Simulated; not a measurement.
# CaTl2Ga2B: a trial structure relaxed, part 3 of 4

Aim: relax a trial structure of CaTl2Ga2B and see where it ends.

DFT PBE, scalar-relativistic, plane waves, PAW. Earlier steps stand in the parts before.

## (5) Relaxation on the finer mesh

The end of the coarse run is made exact in the group found at a tolerance of 0.06 Å and reduced to its primitive cell.

input.yaml

```yaml
crystal:
  lattice:
    - [3.7317634224, 0.0, 0.0]
    - [-1.8658817112, 3.2318019247, 0.0]
    - [0.0, 0.0, 11.9090061859]
  atoms:
    - { symbol: Ca, position: [0.3333333333, 0.6666666667, 0.4179404751] }
    - { symbol: Tl, position: [0.0, 0.0, 0.0192084332] }
    - { symbol: Tl, position: [0.0, 0.0, 0.6307882532] }
    - { symbol: Ga, position: [0.6666666667, 0.3333333333, 0.2146601447] }
    - { symbol: Ga, position: [0.6666666667, 0.3333333333, 0.8142853826] }
    - { symbol: B, position: [0.3333333333, 0.6666666667, 0.1962928013] }
basis:
  ecutwfc: 420
kpoints:
  mp_grid: { grid: [12, 12, 4] }
hamiltonian:
  xc: pbe
scf:
  occupations: { method: gaussian, width: 0.1 }
output:
  forces: true
  stress: true
  eigenvalues: true
relax:
  adjacent_minimum: "off"
  f_tol: 0.01
  max_steps: 80
  cell: { stress_tol: 0.05 }
```

Started as:

```console
> dft run input.yaml --threads 1 --pin off --max-ram 2560MiB --backend cpu --events-out ev --progress --plain --runs-dir out
```

What it wrote:

```text
Warning: RAYON_NUM_THREADS=1 ignored (pool sized by the plan → 1); use --threads N
Engine: dft, x86_64-unknown-linux-gnu
Pseudopotentials: kind: paw
Pseudopotential: Ca, paw, valence charge 10, recommended cutoff 420 eV (normal), Ca.paw
Pseudopotential: Tl, paw, valence charge 13, recommended cutoff 420 eV (normal), Tl.paw
Pseudopotential: Ga, paw, valence charge 13, recommended cutoff 420 eV (normal), Ga.paw
Pseudopotential: B, paw, valence charge 3, recommended cutoff 420 eV (normal), B.paw
Functional definition: PBE
  parameter kappa = 0.804
  parameter beta = 0.06672455060314922
  exchange = pbe_x(kappa = kappa, mu = beta*pi^2/3)
  correlation = pbe_c(beta = beta)
Crystal: 6 atoms, lattice volume = 143.626 Å³
Basis set: ecut = 420 eV, 2799 PW (Γ), exchange–correlation on 50×50×160 points (8 copies of the dense FFT grid, shifted against one another)
Bands: 39, of which v1, the nominal top of the filled ones, is band 33 counted from 1 (32 counted from 0)
Symmetry: 6 space group operations
Space group: P3m1 (ITA 156), of the structure as read, at distance tolerance 5.2e-5 Å
k-points: 69 of 576 (time reversal used)
Non-local potential: Ca, projectors of the file, l = 0: 3, l = 1: 2, l = 2: 2
Non-local potential: Tl, projectors of the file, l = 0: 2, l = 1: 2, l = 2: 2, l = 3: 1
Non-local potential: Ga, projectors of the file, l = 0: 2, l = 1: 2, l = 2: 3, l = 3: 1
Non-local potential: B, projectors of the file, l = 0: 2, l = 1: 2, l = 2: 1
PAW form: soft (Blöchl's): semilocal exchange-correlation on the pseudo side does not see the compensation charge
PAW one-centre angular grid: Ca, 110 points (default); XC on 64 Gauss nodes
PAW one-centre angular grid: Tl, 590 points (default); XC on 64 Gauss nodes
PAW one-centre angular grid: Ga, 590 points (default); XC on 64 Gauss nodes
PAW one-centre angular grid: B, 110 points (default); XC on 64 Gauss nodes
Initial density: superposition of atomic densities (neutral atoms: chi_scale 0, normalization atom), corrected by the library's trained network
Initial wavefunctions: pseudopotential atomic-orbital guess
Functional: x = pbe(κ = 0.804, μ = 0.2195149727645171), c = pbe(β = 0.06672455060314922)
SCF iter   1: F=—  HF=-32425.950953 eV  |F-HF|=—  |Δ(HF+E_count)|=         —  Δρ=2.33e-3  dr2=2.86e-2  ethr=1.77e-3  ⟨swp⟩=9.1  Hψ=12024  notcnv=0
preconditioner: auto → Kerker (q_TF=auto, 2.391 Å⁻¹)  [metal: Δε(μ)=0.045 eV  Ē_g=13.402 eV  σ=0.100 eV  W_gap=0.25  n_scr=38 (ndim 8)  ℏωp=24.6 eV  f_vac=0.000  D(μ)=2.35/eV (n_scr^D=6)]
SCF iter   2: F=—  HF=-32425.952370 eV  |F-HF|=—  |Δ(HF+E_count)|=   1.42e-3  Δρ=1.45e-3  dr2=1.47e-2  ethr=4.39e-5  ⟨swp⟩=1.2  Hψ=3259  notcnv=0
SCF iter   3: F=—  HF=-32425.951593 eV  |F-HF|=—  |Δ(HF+E_count)|=   7.77e-4  Δρ=7.78e-4  dr2=4.83e-3  ethr=2.27e-5  ⟨swp⟩=1.0  Hψ=2589  notcnv=0
SCF iter   4: F=—  HF=-32425.951346 eV  |F-HF|=—  |Δ(HF+E_count)|=   2.47e-4  Δρ=3.58e-4  dr2=1.05e-3  ethr=7.43e-6  ⟨swp⟩=2.0  Hψ=2888  notcnv=0
SCF iter   5: F=—  HF=-32425.951271 eV  |F-HF|=—  |Δ(HF+E_count)|=   7.51e-5  Δρ=1.29e-4  dr2=1.19e-4  ethr=1.61e-6  ⟨swp⟩=2.0  Hψ=3427  notcnv=0
SCF iter   6: F=—  HF=-32425.951268 eV  |F-HF|=—  |Δ(HF+E_count)|=   3.35e-6  Δρ=8.42e-5  dr2=3.56e-5  ethr=1.83e-7  ⟨swp⟩=2.0  Hψ=3857  notcnv=0
SCF iter   7: F=—  HF=-32425.951262 eV  |F-HF|=—  |Δ(HF+E_count)|=   6.28e-6  Δρ=2.86e-5  dr2=8.81e-6  ethr=5.48e-8  ⟨swp⟩=2.0  Hψ=4469  notcnv=0
SCF iter   8: F=—  HF=-32425.951261 eV  |F-HF|=—  |Δ(HF+E_count)|=   2.32e-7  Δρ=7.74e-6  dr2=8.05e-7  ethr=1.35e-8  ⟨swp⟩=1.5  Hψ=2634  notcnv=0
SCF iter   9: F=—  HF=-32425.951261 eV  |F-HF|=—  |Δ(HF+E_count)|=   7.06e-9  Δρ=5.24e-6  dr2=2.22e-7  ethr=1.24e-9  ⟨swp⟩=2.0  Hψ=3341  notcnv=0
SCF iter  10: F=-32425.951261 eV  HF=-32425.951261 eV  |F-HF|=5.09e-9  |Δ(HF+E_count)|=   3.58e-8  Δρ=2.50e-6  dr2=1.37e-8  ethr=1.54e-10  ⟨swp⟩=8.2  Hψ=10310  notcnv=0
SCF 1 converged in 10 iterations: F = -32425.951261 eV  dr2 = 1.37e-8
relax step   1: F+E_penalty+E_count = -32425.95126128 eV  Δ(F+E_penalty+E_count) = +0.000e0 eV  max|allowed force component| = 9.460e-2 eV/Å  Δτ_max = 0.0000 Å  P = +0.079 GPa  Ω = 143.626 Å³  (10 SCF iters, dr2 threshold 1.00e-7 eV, accepted)
Crystal: 6 atoms, lattice volume = 144.070 Å³
Basis set: ecut = 420 eV, 2801 PW (Γ), exchange–correlation on 50×50×160 points (8 copies of the dense FFT grid, shifted against one another)
Initial density: handed on by an earlier stage of this run
Initial wavefunctions: those handed on with the density
iter 1 solved again at ethr=1.78e-5 eV; its pass at ethr=3.10e-3 eV (dr2=1.15e-2 eV) is discarded
SCF iter   1: F=—  HF=-32425.955173 eV  |F-HF|=—  |Δ(HF+E_count)|=         —  Δρ=8.85e-4  dr2=1.12e-2  ethr=1.78e-5  ⟨swp⟩=2.2  Hψ=13042  notcnv=0
preconditioner: auto → Kerker (q_TF=auto, 2.389 Å⁻¹)  [metal: Δε(μ)=0.068 eV  Ē_g=13.379 eV  σ=0.100 eV  W_gap=0.33  n_scr=38 (ndim 8)  ℏωp=24.6 eV  f_vac=0.000  D(μ)=1.96/eV (n_scr^D=4)]
SCF iter   2: F=—  HF=-32425.954630 eV  |F-HF|=—  |Δ(HF+E_count)|=   5.44e-4  Δρ=4.40e-4  dr2=3.39e-3  ethr=1.73e-5  ⟨swp⟩=1.0  Hψ=2691  notcnv=0
SCF iter   3: F=—  HF=-32425.954415 eV  |F-HF|=—  |Δ(HF+E_count)|=   2.15e-4  Δρ=1.93e-4  dr2=4.05e-4  ethr=5.21e-6  ⟨swp⟩=1.1  Hψ=2695  notcnv=0
SCF iter   4: F=—  HF=-32425.954381 eV  |F-HF|=—  |Δ(HF+E_count)|=   3.33e-5  Δρ=7.90e-5  dr2=2.92e-5  ethr=6.23e-7  ⟨swp⟩=2.0  Hψ=4498  notcnv=0
SCF iter   5: F=—  HF=-32425.954373 eV  |F-HF|=—  |Δ(HF+E_count)|=   8.69e-6  Δρ=3.95e-5  dr2=8.27e-6  ethr=4.50e-8  ⟨swp⟩=2.0  Hψ=3244  notcnv=0
SCF iter   6: F=—  HF=-32425.954373 eV  |F-HF|=—  |Δ(HF+E_count)|=   1.98e-7  Δρ=1.59e-5  dr2=8.90e-7  ethr=1.27e-8  ⟨swp⟩=2.0  Hψ=4586  notcnv=0
SCF iter   7: F=-32425.954372 eV  HF=-32425.954372 eV  |F-HF|=1.37e-7  |Δ(HF+E_count)|=   1.41e-7  Δρ=7.58e-6  dr2=1.13e-7  ethr=8.61e-10  ⟨swp⟩=5.6  Hψ=10361  notcnv=0
SCF 2 converged in 7 iterations: F = -32425.954372 eV  dr2 = 1.13e-7
relax step   2: F+E_penalty+E_count = -32425.95437232 eV  Δ(F+E_penalty+E_count) = -3.111e-3 eV  max|allowed force component| = 3.527e-2 eV/Å  Δτ_max = 0.0267 Å  P = -0.059 GPa  Ω = 144.070 Å³  energy of the carried Pulay correction = -1.281e-4 eV  (7 SCF iters, dr2 threshold 5.59e-7 eV, accepted)
Crystal: 6 atoms, lattice volume = 143.935 Å³
iter 1 solved again at ethr=9.79e-7 eV; its pass at ethr=3.10e-3 eV (dr2=6.37e-4 eV) is discarded
SCF iter   1: F=—  HF=-32425.954963 eV  |F-HF|=—  |Δ(HF+E_count)|=         —  Δρ=3.38e-4  dr2=5.92e-4  ethr=9.79e-7  ⟨swp⟩=2.3  Hψ=13109  notcnv=0
preconditioner: auto → Kerker (q_TF=auto, 2.390 Å⁻¹)  [metal: Δε(μ)=0.082 eV  Ē_g=13.365 eV  σ=0.100 eV  W_gap=0.42  n_scr=38 (ndim 8)  ℏωp=24.6 eV  f_vac=0.000  D(μ)=1.96/eV (n_scr^D=4)]
SCF iter   2: F=—  HF=-32425.954926 eV  |F-HF|=—  |Δ(HF+E_count)|=   3.63e-5  Δρ=1.91e-4  dr2=2.22e-4  ethr=9.10e-7  ⟨swp⟩=1.0  Hψ=2691  notcnv=0
SCF iter   3: F=—  HF=-32425.954914 eV  |F-HF|=—  |Δ(HF+E_count)|=   1.30e-5  Δρ=9.04e-5  dr2=3.78e-5  ethr=3.42e-7  ⟨swp⟩=2.0  Hψ=3803  notcnv=0
SCF iter   4: F=—  HF=-32425.954905 eV  |F-HF|=—  |Δ(HF+E_count)|=   8.63e-6  Δρ=2.81e-5  dr2=7.01e-6  ethr=5.82e-8  ⟨swp⟩=2.0  Hψ=3746  notcnv=0
SCF iter   5: F=—  HF=-32425.954904 eV  |F-HF|=—  |Δ(HF+E_count)|=   4.81e-7  Δρ=1.47e-5  dr2=6.10e-7  ethr=1.08e-8  ⟨swp⟩=1.6  Hψ=2775  notcnv=0
SCF iter   6: F=-32425.954904 eV  HF=-32425.954904 eV  |F-HF|=2.47e-8  |Δ(HF+E_count)|=   6.37e-8  Δρ=3.44e-6  dr2=3.63e-8  ethr=1.20e-10  ⟨swp⟩=3.3  Hψ=10924  notcnv=0
SCF 3 converged in 6 iterations: F = -32425.954904 eV  dr2 = 3.63e-8
relax step   3: F+E_penalty+E_count = -32425.95490433 eV  Δ(F+E_penalty+E_count) = -5.320e-4 eV  max|allowed force component| = 1.126e-2 eV/Å  Δτ_max = 0.0109 Å  P = +0.011 GPa  Ω = 143.935 Å³  energy of the carried Pulay correction = -8.899e-5 eV  (6 SCF iters, dr2 threshold 7.77e-8 eV, accepted)
Crystal: 6 atoms, lattice volume = 144.032 Å³
iter 1 solved again at ethr=2.80e-7 eV; its pass at ethr=3.10e-3 eV (dr2=1.82e-4 eV) is discarded
SCF iter   1: F=—  HF=-32425.954932 eV  |F-HF|=—  |Δ(HF+E_count)|=         —  Δρ=1.39e-4  dr2=1.80e-4  ethr=2.80e-7  ⟨swp⟩=2.2  Hψ=12898  notcnv=0
preconditioner: auto → Kerker (q_TF=auto, 2.389 Å⁻¹)  [metal: Δε(μ)=0.082 eV  Ē_g=13.368 eV  σ=0.100 eV  W_gap=0.42  n_scr=38 (ndim 8)  ℏωp=24.6 eV  f_vac=0.000  D(μ)=1.96/eV (n_scr^D=4)]
SCF iter   2: F=—  HF=-32425.954925 eV  |F-HF|=—  |Δ(HF+E_count)|=   7.49e-6  Δρ=7.90e-5  dr2=6.04e-5  ethr=2.77e-7  ⟨swp⟩=1.0  Hψ=2691  notcnv=0
SCF iter   3: F=—  HF=-32425.954924 eV  |F-HF|=—  |Δ(HF+E_count)|=   1.03e-6  Δρ=2.84e-5  dr2=5.87e-6  ethr=9.30e-8  ⟨swp⟩=1.1  Hψ=2699  notcnv=0
SCF iter   4: F=—  HF=-32425.954921 eV  |F-HF|=—  |Δ(HF+E_count)|=   2.31e-6  Δρ=1.28e-5  dr2=6.34e-7  ethr=9.03e-9  ⟨swp⟩=2.0  Hψ=4588  notcnv=0
SCF iter   5: F=—  HF=-32425.954921 eV  |F-HF|=—  |Δ(HF+E_count)|=   1.79e-7  Δρ=6.65e-6  dr2=1.50e-7  ethr=9.76e-10  ⟨swp⟩=2.0  Hψ=3658  notcnv=0
SCF iter   6: F=—  HF=-32425.954921 eV  |F-HF|=—  |Δ(HF+E_count)|=   2.39e-9  Δρ=2.02e-6  dr2=1.61e-8  ethr=2.31e-10  ⟨swp⟩=2.0  Hψ=3162  notcnv=0
SCF iter   7: F=-32425.954921 eV  HF=-32425.954921 eV  |F-HF|=1.47e-9  |Δ(HF+E_count)|=   1.14e-9  Δρ=8.33e-7  dr2=2.04e-9  ethr=1.22e-11  ⟨swp⟩=4.1  Hψ=9436  notcnv=0
SCF 4 converged in 7 iterations: F = -32425.954921 eV  dr2 = 2.04e-9
relax step   4: F+E_penalty+E_count = -32425.95492105 eV  Δ(F+E_penalty+E_count) = -1.672e-5 eV  max|allowed force component| = 2.478e-3 eV/Å  Δτ_max = 0.0040 Å  P = -0.001 GPa  Ω = 144.032 Å³  energy of the carried Pulay correction = -1.170e-4 eV  (7 SCF iters, dr2 threshold 7.92e-9 eV, accepted)
Basis set: ecut = 420 eV, 2801 PW (Γ), exchange–correlation on 50×50×162 points (8 copies of the dense FFT grid, shifted against one another)
Initial wavefunctions: pseudopotential atomic-orbital guess (no wavefunctions were taken with the density)
iter 1 solved again at ethr=2.15e-5 eV; its pass at ethr=3.10e-3 eV (dr2=1.40e-2 eV) is discarded
SCF iter   1: F=—  HF=-32425.954792 eV  |F-HF|=—  |Δ(HF+E_count)|=         —  Δρ=1.25e-4  dr2=5.55e-7  ethr=2.15e-5  ⟨swp⟩=2.0  Hψ=15550  notcnv=0
eigensolver tolerance schedule: the retry pair's looser diagonalisation over-reported the residual by 25146.29 of it (diagonalisation noise at an unbounded share of the residual, at the tolerance the schedule requests for it); recorded, not acted on — ethr = c·dr2/N_el stays at c = 1.0e-1
preconditioner: auto → Kerker (q_TF=auto, 2.389 Å⁻¹)  [metal: Δε(μ)=0.081 eV  Ē_g=13.366 eV  σ=0.100 eV  W_gap=0.41  n_scr=38 (ndim 8)  ℏωp=24.6 eV  f_vac=0.000  D(μ)=1.99/eV (n_scr^D=6)]
SCF iter   2: F=—  HF=-32425.954981 eV  |F-HF|=—  |Δ(HF+E_count)|=   1.88e-4  Δρ=6.34e-5  dr2=1.35e-7  ethr=8.53e-10  ⟨swp⟩=3.2  Hψ=6775  notcnv=0
SCF iter   3: F=—  HF=-32425.955035 eV  |F-HF|=—  |Δ(HF+E_count)|=   5.47e-5  Δρ=9.32e-6  dr2=1.00e-8  ethr=2.07e-10  ⟨swp⟩=2.0  Hψ=4739  notcnv=0
SCF iter   4: F=—  HF=-32425.955036 eV  |F-HF|=—  |Δ(HF+E_count)|=   1.10e-6  Δρ=1.70e-6  dr2=1.64e-9  ethr=1.54e-11  ⟨swp⟩=2.0  Hψ=4261  notcnv=0
SCF iter   5: F=—  HF=-32425.955036 eV  |F-HF|=—  |Δ(HF+E_count)|=   2.49e-8  Δρ=5.36e-7  dr2=4.23e-10  ethr=2.53e-12  ⟨swp⟩=2.0  Hψ=3998  notcnv=0
SCF iter   6: F=—  HF=-32425.955036 eV  |F-HF|=—  |Δ(HF+E_count)|=  1.09e-11  Δρ=1.46e-7  dr2=6.88e-11  ethr=1.00e-12  ⟨swp⟩=2.2  Hψ=3499  notcnv=0
SCF iter   7: F=-32425.955036 eV  HF=-32425.955036 eV  |F-HF|=3.64e-12  |Δ(HF+E_count)|=  7.28e-12  Δρ=7.82e-8  dr2=1.11e-11  ethr=1.00e-12  ⟨swp⟩=4.3  Hψ=8347  notcnv=0
SCF 5 converged in 7 iterations: F = -32425.955036 eV  dr2 = 1.11e-11
relax step   5: F+E_penalty+E_count = -32425.95503648 eV  Δ(F+E_penalty+E_count) = -1.154e-4 eV  max|allowed force component| = 2.501e-3 eV/Å  Δτ_max = 0.0000 Å  P = -0.001 GPa  Ω = 144.032 Å³  stress off target by 4.96e-3 GPa  SCF on the basis re-selected at this cell (its energy is not comparable with the rows above)  (7 SCF iters)
basis re-selected at this cell: Δ(F+E_penalty+E_count) = -1.154e-4 eV, ΔP = -0.000 GPa vs the last step (what re-selecting the basis moved, of the pressure what is left beyond the Pulay correction that the steps carried, after the strain that the cell walked since its last selection, with what the two solves' SCF thresholds leave and, on support functions, any second-order correction that the steps lacked; it is no measure of the basis error at this ecutwfc). The dense FFT grid was sized anew with the basis: this SCF ran on 25×25×81 points, the steps before it on 25×25×80, so part of this shift can come from that change (see relax.cell in the input reference). This SCF's stress stands 4.96e-3 GPa from its target on what of the cell is left free (relax.cell.stress_tol is 5.00e-2 GPa) and its largest allowed force component is 2.50e-3 eV/Å (relax.f_tol is 1.00e-2 eV/Å): within both
SCF converged after 7 iterations
Free energy (F): -32425.955036 eV
Harris-Foulkes:  -32425.955036 eV  (|F-HF|=3.64e-12)
Internal energy: -32425.945090 eV  (E = F + TS)
E sigma→0 (E₀):  -32425.950063 eV
Entropy (-TS):   -0.009947 eV (-1.658 meV/atom)
Fermi energy:    8.309500 eV
--- Per-component energies (eV) ---
  E_band       = -259.745451
  E_kinetic    = 1217.581926
  E_local      = -6856.042449  (includes V_loc(G=0)·N_el)
  E_nonlocal   = 1554.163305
  E_hartree    = 2927.538657
  E_xc         = -766.894189
  E_vxc        = -606.486280  (∫ρ·V_xc dr)
  E_paw        = -25236.338806  (= ΣΔE_a)
  E_vpaw       = -1424.039139  (= ΣTr[D̂ρ^β])
  E_aug_tail   = -0.000179  (compensation charges beyond the density's cutoff)
  E_ewald      = -5265.953355
  E_smearing   = -0.009947  (= −TS)
  E_closure    = 0.000000  (closes the sum)
  Σ components = -32425.955036   (vs F -32425.955036, Δ=0.00e0)
--- Forces (eV/Å), atoms counted from 1 ---
  atom   1  Ca     0.00000000     0.00000000    -0.00024867
  atom   2  Tl     0.00000000     0.00000000     0.00250097
  atom   3  Tl     0.00000000     0.00000000    -0.00043318
  atom   4  Ga     0.00000000     0.00000000     0.00105379
  atom   5  Ga    -0.00000000    -0.00000000    -0.00176734
  atom   6  B     -0.00000000    -0.00000000    -0.00110628
  max |Σ_I F_I| component: 7.07e-7 eV/Å
--- Stress (GPa, compression-positive) ---
       -0.003586       0.000000       0.000000
        0.000000      -0.003586      -0.000000
        0.000000      -0.000000       0.004959
  P = ⅓ Tr σ = -0.0007 GPa (-0.007 kbar)
--- Band table (eV; the first three rows and the last of 69) ---
  k-point 0: bands = ["-33.1009", "-14.0931", "-14.0705", "-14.0705", "-6.4759", "-6.4759", "-6.4638", "-6.4526", "-6.4526", "-6.0464", "-5.9364", "-5.9364", "-5.9195", "-5.9195", "-3.1466", "-3.1107", "-3.1107", "-2.9933", "-2.9680", "-2.9680", "-2.9502", "-2.9502", "-2.7912", "-2.7912", "-1.8345", "-0.5491", "0.8898", "3.5132", "5.1263", "8.2685", "9.0009", "9.0009", "9.2801", "10.9827", "10.9827", "12.3960", "12.3960", "12.4262", "12.7922"]
  k-point 1: bands = ["-33.1009", "-14.0931", "-14.0705", "-14.0705", "-6.4759", "-6.4759", "-6.4638", "-6.4526", "-6.4526", "-6.0464", "-5.9364", "-5.9364", "-5.9195", "-5.9195", "-3.1464", "-3.1107", "-3.1107", "-2.9933", "-2.9680", "-2.9680", "-2.9502", "-2.9502", "-2.7912", "-2.7912", "-1.8279", "-0.5931", "1.0036", "3.2175", "5.6170", "7.6439", "9.0007", "9.0007", "9.6452", "10.9845", "10.9845", "12.1750", "12.3981", "12.3981", "13.2590"]
  k-point 2: bands = ["-33.1009", "-14.0931", "-14.0705", "-14.0705", "-6.4759", "-6.4759", "-6.4638", "-6.4526", "-6.4526", "-6.0464", "-5.9364", "-5.9364", "-5.9195", "-5.9195", "-3.1461", "-3.1107", "-3.1107", "-2.9934", "-2.9681", "-2.9681", "-2.9502", "-2.9502", "-2.7912", "-2.7912", "-1.8211", "-0.6340", "1.1275", "2.9688", "6.3946", "6.8067", "9.0006", "9.0006", "9.8766", "10.9862", "10.9862", "12.0425", "12.4003", "12.4003", "13.2441"]
  k-point 68: bands = ["-33.0802", "-14.2000", "-14.1997", "-14.0579", "-6.4707", "-6.4706", "-6.4595", "-6.4556", "-6.4420", "-5.9887", "-5.9596", "-5.9466", "-5.9163", "-5.8658", "-3.1448", "-3.0929", "-3.0028", "-2.9981", "-2.9658", "-2.9651", "-2.9412", "-2.8655", "-2.8479", "-2.8001", "2.2883", "2.4118", "2.9355", "3.2967", "3.8626", "5.6160", "6.7148", "7.2412", "7.8414", "7.8651", "8.0638", "9.2155", "10.2944", "10.4899", "10.6417"]
--- Relaxed structure (4 steps of the walk, 4 accepted, 1 SCFs on fresh bases) ---
  F+E_penalty+E_count = -32425.95503648 eV   max|allowed force component| = 2.501e-3 eV/Å   (the final SCF, on the basis selected at the relaxed cell)
  cell:  # Å, volume = 144.0321 Å³
    - [3.7220561564555537, -1.1345062569389044e-32, 2.6124160276037287e-18]
    - [-1.8610280782277768, 3.2233951858027767, -1.3062080138018657e-18]
    - [8.336883963808763e-18, -1.4014830993239154e-32, 12.005016098362931]
  atoms:
    - { symbol: Ca, position: [0.3333333333333333, 0.6666666666666666, 0.4184923126688735] }
    - { symbol: Tl, position: [-1.131310167391299e-18, 2.2248079017713376e-33, 0.016443143252578632] }
    - { symbol: Tl, position: [2.9906640109976836e-19, 7.945742506326204e-35, 0.6315192687396902] }
    - { symbol: Ga, position: [0.6666666666666666, 0.3333333333333333, 0.21477261931347807] }
    - { symbol: Ga, position: [0.6666666666666666, 0.3333333333333333, 0.8136687169222423] }
    - { symbol: B, position: [0.3333333333333333, 0.6666666666666666, 0.19827942920313693] }
```

Wall time 5.4 min (1 thread of Intel Xeon at 2.50GHz (Skylake/Cascade Lake), shared host); peak memory 0.6 GiB.

Relaxation path:

| step | energy from step 1 (eV/cell) | largest force component (eV/Å) | pressure (GPa) | volume (Å³) |
| --- | --- | --- | --- | --- |
| 1 | 0.0000 | 0.0946 | 0.08 | 143.63 |
| 2 | -0.0031 | 0.0353 | -0.06 | 144.07 |
| 3 | -0.0036 | 0.0113 | 0.01 | 143.93 |
| 4 | -0.0037 | 0.0025 | 0.00 | 144.03 |
| 5 | -0.0038 | 0.0025 | 0.00 | 144.03 |

Step 1 is the start. Step 5 repeats the geometry before it on a plane-wave basis chosen anew for that cell, so its energy need not be comparable with the rows above.

|  | before | after | change |
| --- | --- | --- | --- |
| a (Å) | 3.732 | 3.722 | -0.3 % |
| b (Å) | 3.732 | 3.722 | -0.3 % |
| c (Å) | 11.909 | 12.005 | +0.8 % |
| volume (Å³/atom) | 23.94 | 24.01 | +0.3 % |
| shortest distance (Å) | 2.166 | 2.158 | -0.3 % |
| space group (0.01 Å) | P3m1 | P3m1 | same |

Forces and stress were held to the start's 6 operations: a distortion of lower symmetry was not tested.

[end of part 3 of 4]
